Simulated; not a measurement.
# TiFe: the cost of one run

Computed with an electronic-structure code (DFT PBEsol, scalar-relativistic, plane waves, PAW, unless a step's input says otherwise).

2 further runs of the same task are left out: 2 set aside as unsound or not needed. Runs told in other sessions of the task aren't counted.

**1. The starting structure**

It takes space group Pm-3m (No. 221, cubic). The conventional cell has a = 2.837 Å, b = 2.837 Å, c = 2.837 Å, α = 90.00°, β = 90.00°, γ = 90.00°. Mn (site symmetry m-3m) is surrounded by 8 V at 2.46 Å. V (site symmetry m-3m) is surrounded by 8 Mn at 2.46 Å.

Coordinates:

```cif
data_structure
_symmetry_space_group_name_H-M 'Pm-3m'
_symmetry_Int_Tables_number 221
_cell_length_a 2.8370
_cell_length_b 2.8370
_cell_length_c 2.8370
_cell_angle_alpha 90.000
_cell_angle_beta 90.000
_cell_angle_gamma 90.000
_cell_volume 22.83
loop_
_atom_site_label
_atom_site_type_symbol
_atom_site_symmetry_multiplicity
_atom_site_Wyckoff_symbol
_atom_site_fract_x
_atom_site_fract_y
_atom_site_fract_z
_atom_site_occupancy
Mn1 Mn 1 a 0.00000 0.00000 0.00000 1
V1 V 1 b 0.50000 0.50000 0.50000 1
```

It is the result of an earlier relaxation at this level (volume 11.42 Å³/atom; gap on the mesh: none (metal)).

**2. Mn → Fe, V → Ti: the starting cell**

TiFe starts from the relaxed positions of MnV, with all lengths scaled by 1.000, a guess from tabulated radii. Atoms that may carry a moment start with parallel spins.

**3. Probe: one point at the start (TiFe)**

The input, input.yaml:

```yaml
crystal:
  lattice:
    - [2.8369929376, 0.0, 0.0]
    - [0.0, 2.8369929376, 0.0]
    - [0.0, 0.0, 2.8369929376]
  atoms:
    - { symbol: Fe, position: [0.0, 0.0, 0.0], spin: 4.0 }
    - { symbol: Ti, position: [0.5, 0.5, 0.5] }
basis:
  ecutwfc: 420
kpoints:
  mp_grid: { grid: [6, 6, 6] }
hamiltonian:
  xc: pbesol
scf:
  occupations: { method: gaussian, width: 0.1 }
  lower_state_search: "off"
output:
  forces: true
  stress: true
  eigenvalues: true
  populations: true
magnetization:
  spin_polarized: true
```

Launch:

```bash
dft run input.yaml --threads 1 --pin off --max-ram 2560MiB --backend cpu --events-out ev --progress --plain --runs-dir out
```

**Question.** How long does this run take on 1 thread of Arm Neoverse V1, shared host, and how much memory does it need?

About 3.3 s, with a peak of 0.28 GiB.
